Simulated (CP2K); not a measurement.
# CHFGaN (SMILES N#[C][GaH][F]) at B3LYP/6-31G(d) (spherical functions)

What is the energy change on altering one bond length of CHFGaN at B3LYP/6-31G* (spherical functions)? 

The calculation is run with CP2K 2026.2.

3 further runs of the same task are left out: 3 that didn't finish.

## 1. Starting point

CHFGaN has 5 atoms, charge 0, and is taken as a singlet. As SMILES, `N#[C][GaH][F]`. The coordinates come from a PBE0-D4/def2-TZVP relaxation.

Bond lengths: N1–C2 1.152 Å, C2–Ga3 1.931 Å, Ga3–F4 1.741 Å, Ga3–H5 1.539 Å. Angles: N1–C2–Ga3 177.5°, C2–Ga3–F4 112.3°, C2–Ga3–H5 127.5°, F4–Ga3–H5 120.2°.

## 2. A single-point energy at B3LYP/6-31G(d) (spherical functions)

The input, mol.inp:

```
&GLOBAL
   PROJECT mol
   RUN_TYPE ENERGY
   PRINT_LEVEL MEDIUM
&END GLOBAL

&FORCE_EVAL
   METHOD QUICKSTEP
   &DFT
      BASIS_SET_FILE_NAME ./6_31gs.basis
      POTENTIAL_FILE_NAME POTENTIAL
      # Quickstep
      &QS
         METHOD GAPW
         EPS_DEFAULT 1.0E-10
      &END QS
      # real-space grids
      &MGRID
         CUTOFF 280
         REL_CUTOFF 50
         NGRIDS 4
      &END MGRID
      # no periodic images
      &POISSON
         PERIODIC NONE
         POISSON_SOLVER MULTIPOLE
      &END POISSON
      # SCF settings
      &SCF
         SCF_GUESS ATOMIC
         EPS_SCF 1.0E-07
         MAX_SCF 150
         ADDED_MOS 10
         &DIAGONALIZATION
            ALGORITHM STANDARD
         &END DIAGONALIZATION
         &MIXING
            METHOD DIRECT_P_MIXING
            ALPHA 0.4
         &END MIXING
      &END SCF
      &XC
         &XC_FUNCTIONAL
            &HYB_GGA_XC_B3LYP
            &END HYB_GGA_XC_B3LYP
         &END XC_FUNCTIONAL
         # exact exchange
         &HF
            FRACTION 0.2
            &SCREENING
               EPS_SCHWARZ 1.0E-10
            &END SCREENING
            &MEMORY
               MAX_MEMORY 1050
            &END MEMORY
         &END HF
      &END XC
      # extra output
      &PRINT
         &MOMENTS
            PERIODIC F
            REFERENCE COM
            MAX_MOMENT 1
         &END MOMENTS
         &MO ON
            ENERGIES T
            OCCUPATION_NUMBERS T
            NDIGITS 6
            &EACH
               QS_SCF 0
            &END EACH
            ADD_LAST NUMERIC
         &END MO
         &LOWDIN ON
         &END LOWDIN
         &HIRSHFELD OFF
         &END HIRSHFELD
      &END PRINT
   &END DFT
   &SUBSYS
      # box in angstrom
      &CELL
         ABC 9.9 10.6 9.4
         PERIODIC NONE
      &END CELL
      &COORD
         N      1.214000    -1.657200     1.266000
         C      0.641000    -0.864700     0.656300
         Ga    -0.259700     0.519000    -0.345500
         F     -1.724700    -0.053500    -1.092600
         H      0.179200     1.982700    -0.525600
      &END COORD
      &TOPOLOGY
         &CENTER_COORDINATES
         &END CENTER_COORDINATES
      &END TOPOLOGY
      &KIND N
         BASIS_SET 6-31Gs
         POTENTIAL ALL
         LEBEDEV_GRID 194
         RADIAL_GRID 100
      &END KIND
      &KIND C
         BASIS_SET 6-31Gs
         POTENTIAL ALL
         LEBEDEV_GRID 194
         RADIAL_GRID 100
      &END KIND
      &KIND Ga
         BASIS_SET 6-31Gs
         POTENTIAL ALL
         LEBEDEV_GRID 194
         RADIAL_GRID 100
      &END KIND
      &KIND F
         BASIS_SET 6-31Gs
         POTENTIAL ALL
         LEBEDEV_GRID 194
         RADIAL_GRID 100
      &END KIND
      &KIND H
         BASIS_SET 6-31Gs
         POTENTIAL ALL
         LEBEDEV_GRID 194
         RADIAL_GRID 100
      &END KIND
   &END SUBSYS
&END FORCE_EVAL
```

Launch:

```bash
OMP_NUM_THREADS=1 cp2k.psmp -i mol.inp -o mol.out
```

Output:

```text
CP2K| version string:                                       CP2K version 2026.2
 CP2K| Input file name                                                   mol.inp

 GLOBAL| Basis set file name                                      ./6_31gs.basis
 GLOBAL| Potential file name                                           POTENTIAL
 GLOBAL| Coordinate file name                                      __STD_INPUT__
 GLOBAL| Method name                                                        CP2K
 GLOBAL| Project name                                                        mol
 GLOBAL| Run type                                                         ENERGY
 GLOBAL| FFT library                                                       FFTW3
 GLOBAL| Diagonalization library                                       ScaLAPACK
 GLOBAL| Global print level                                               MEDIUM
 GLOBAL| Total number of message passing processes                             1
 GLOBAL| Number of threads for this process                                    1
 GLOBAL| CPU model name                     Intel(R) Xeon(R) Processor @ 2.70GHz

 CELL| Volume [angstrom^3]:                                           986.436000
 CELL| Vector a [angstrom]:       9.900     0.000     0.000   |a| =     9.900000
 CELL| Vector b [angstrom]:       0.000    10.600     0.000   |b| =    10.600000
 CELL| Vector c [angstrom]:       0.000     0.000     9.400   |c| =     9.400000
 CELL| Angle (b,c), alpha [degree]:                                    90.000000
 CELL| Angle (a,c), beta  [degree]:                                    90.000000
 CELL| Angle (a,b), gamma [degree]:                                    90.000000
 CELL| Numerically orthorhombic:                                             YES
 CELL| Periodicity                                                          NONE

 GENERATE|  Preliminary Number of Bonds generated:                             0
 GENERATE|  Achieved consistency in connectivity generation.

 PW_GRID| Information for grid number                                          1
 PW_GRID| Cutoff [a.u.]                                                     28.3
 PW_GRID| spherical cutoff:                                                   NO
 PW_GRID|   Bounds   1              0      49                Points:          50
 PW_GRID|   Bounds   2              0      49                Points:          50
 PW_GRID|   Bounds   3              0      49                Points:          50
 PW_GRID| Volume element (a.u.^3)  0.5325E-01     Volume (a.u.^3)      6656.8002
 PW_GRID| Grid span                                                    HALFSPACE

 DFT| Spin restricted Kohn-Sham (RKS) calculation                            RKS
 DFT| Multiplicity                                                             1
 DFT| Number of spin states                                                    1
 DFT| Charge                                                                   0
 DFT| Self-interaction correction (SIC)                                       NO
 DFT| Cutoffs: density                                              1.000000E-10
 DFT|          gradient                                             1.000000E-10
 DFT|          tau                                                  1.000000E-10
 DFT|          cutoff_smoothing_range                               0.000000E+00
 DFT| XC density smoothing                                                  NONE
 DFT| XC derivatives                                                          PW

 FUNCTIONAL| HYB_GGA_XC_B3LYP:
 FUNCTIONAL| {scale=1.000, spin-unpolarized}

[... 281 lines left out ...]
  Step     Update method      Time    Convergence         Total energy    Change
[... 1 line left out ...]
  Decoupling Energy:                                               0.0000234094
[... 2 lines left out ...]
  Decoupling Energy:                                               0.0002553686
[... 1 line left out ...]
  Decoupling Energy:                                               0.0002521427
[... 1 line left out ...]
  Decoupling Energy:                                               0.0003527264
[... 1 line left out ...]
  Decoupling Energy:                                               0.0003480386
[... 1 line left out ...]
  Decoupling Energy:                                               0.0003772765
[... 1 line left out ...]
  Decoupling Energy:                                               0.0003895808
[... 1 line left out ...]
  Decoupling Energy:                                               0.0003853418
[... 1 line left out ...]
  Decoupling Energy:                                               0.0003884214
[... 1 line left out ...]
  Decoupling Energy:                                               0.0003872776
[... 1 line left out ...]
  Decoupling Energy:                                               0.0003869510
[... 1 line left out ...]
  Decoupling Energy:                                               0.0003869643
[... 1 line left out ...]
  Decoupling Energy:                                               0.0003869631
[... 1 line left out ...]
  Decoupling Energy:                                               0.0003869713
[... 1 line left out ...]
  Decoupling Energy:                                               0.0003869672
[... 1 line left out ...]
  Decoupling Energy:                                               0.0003869673
[... 2 lines left out ...]
  *** SCF run converged in    16 steps ***

  Electronic density on regular grids:        -31.3633480979       22.6366519021
  Core density on regular grids:               54.0000000000        0.0000000000
  Hard and soft densities (Lebedev):          -65.3896599510      -42.7529875026
  Total Rho_soft + Rho1_hard - Rho1_soft      -54.0000205463
  Total charge density (r-space):              -0.0000205463
  Total Rho_soft + Rho0_soft (g-space):        -0.0000214710

  Overlap energy of the core charge distribution:               0.00003020253343
  Self energy of the core charge distribution:               -736.13740107671345
  Core Hamiltonian energy:                                  -1505.96635949914867
  Hartree energy:                                             160.84935357764996
  Exchange-correlation energy:                                -16.74984277227670
  Hartree-Fock Exchange energy:                               -19.11946608948118

  GAPW| Exc from hard and soft atomic rho1:                   -62.36156769317423
  GAPW| local Eh = 1 center integrals:                         61.54917745069247

  Total energy:                                             -2117.93607589991825

 MO| EIGENVALUES AND OCCUPATION NUMBERS
 MO|
 MO|  Index      Eigenvalue [a.u.]        Eigenvalue [eV]             Occupation
 MO|      1            -372.620978          -10139.532456               2.000000
 MO|      2             -46.013273           -1252.084837               2.000000
 MO|      3             -40.771083           -1109.437587               2.000000
[... 33 lines of this table left out ...]
 MO|     37               0.231936               6.311293               0.000000
 MO| Sum:                                                              54.000000
 MO| E(Fermi):           -0.353757 a.u.         -9.626208 eV
 MO| Band gap:            0.255731 a.u.          6.958786 eV

 !-----------------------------------------------------------------------------!
                     Mulliken Population Analysis

 #  Atom  Element  Kind  Atomic population                           Net charge
       1     N        1          7.216043                             -0.216043
       2     C        2          5.740278                              0.259722
       3     Ga       3         30.726838                              0.273162
       4     F        4          9.418777                             -0.418777
       5     H        5          0.898065                              0.101935
 # Total charge                             54.000000                  0.000000

 !-----------------------------------------------------------------------------!

 LOWDIN POPULATION ANALYSIS

 #  Atom  Element  Kind  Atomic population                           Net charge
       1     N        1          7.030646                             -0.030646
       2     C        2          6.103972                             -0.103972
       3     Ga       3         30.674949                              0.325051
       4     F        4          9.225420                             -0.225420
       5     H        5          0.965012                              0.034988
 # Total charge                             54.000000                  0.000000

 ELECTRIC/MAGNETIC MOMENTS
  Reference Point [Bohr]              9.41236323      9.76629236      8.39523770
  Charges
    Electronic=    -54.00000000    Core=    54.00000000    Total=     0.00000000
  Dipoles are based on the traditional operator.
  Dipole moment [Debye]
    X=  0.1056394E+00 Y=  0.3004437E+01 Z= -0.8813692E+00  Total=      3.1328282

 ENERGY| Total FORCE_EVAL ( QS ) energy [hartree]          -2117.936075899918251

 MEMORY| Estimated peak process memory [MiB]                                 633

 -------------------------------------------------------------------------------
 ----                             MULTIGRID INFO                            ----
 -------------------------------------------------------------------------------
 count for grid        1:          31274          cutoff [a.u.]          140.00
 count for grid        2:           2438          cutoff [a.u.]           46.67
 count for grid        3:            777          cutoff [a.u.]           15.56
 count for grid        4:             79          cutoff [a.u.]            5.19
 total gridlevel count  :          34568

 -------------------------------------------------------------------------------
 -                                                                             -
 -                                T I M I N G                                  -
 -                                                                             -
 -------------------------------------------------------------------------------
 SUBROUTINE                       CALLS  ASD         SELF TIME        TOTAL TIME
                                MAXIMUM       AVERAGE  MAXIMUM  AVERAGE  MAXIMUM
 CP2K                                 1  1.0    0.016    0.016   60.332   60.332
 qs_energies                          1  2.0    0.000    0.000   59.667   59.667
 scf_env_do_scf                       1  3.0    0.000    0.000   59.317   59.317
 scf_env_do_scf_inner_loop           16  4.0    0.003    0.003   59.317   59.317
 qs_ks_update_qs_env                 16  5.0    0.000    0.000   56.119   56.119
 rebuild_ks_matrix                   16  6.0    0.000    0.000   56.117   56.117
 qs_ks_build_kohn_sham_matrix        16  7.0    0.007    0.007   56.117   56.117
 qs_vxc_create                       16  8.0    0.001    0.001   25.500   25.500
 xc_vxc_pw_create                    16  9.0    0.220    0.220   25.499   25.499
 xc_rho_set_and_dset_create          16 10.0    0.233    0.233   19.232   19.232
 xc_functional_eval                 176 10.1    0.008    0.008   17.539   17.539
 libxc_lda_eval                     176 11.1   17.522   17.522   17.531   17.531
 fft_wrap_pw1pw2                    293 10.3    0.012    0.012   14.314   14.314
 fft_wrap_pw1pw2_140                194 11.7    0.398    0.398   13.867   13.867
 calculate_vxc_atom                  16  8.0    0.675    0.675   13.025   13.025
 -------------------------------------------------------------------------------

 -------------------------------------------------------------------------------
```

Wall time 62 s (1 thread of Intel Xeon at 2.70GHz, shared host); peak memory 0.62 GiB.

(Part 1 of 2 ends here.)
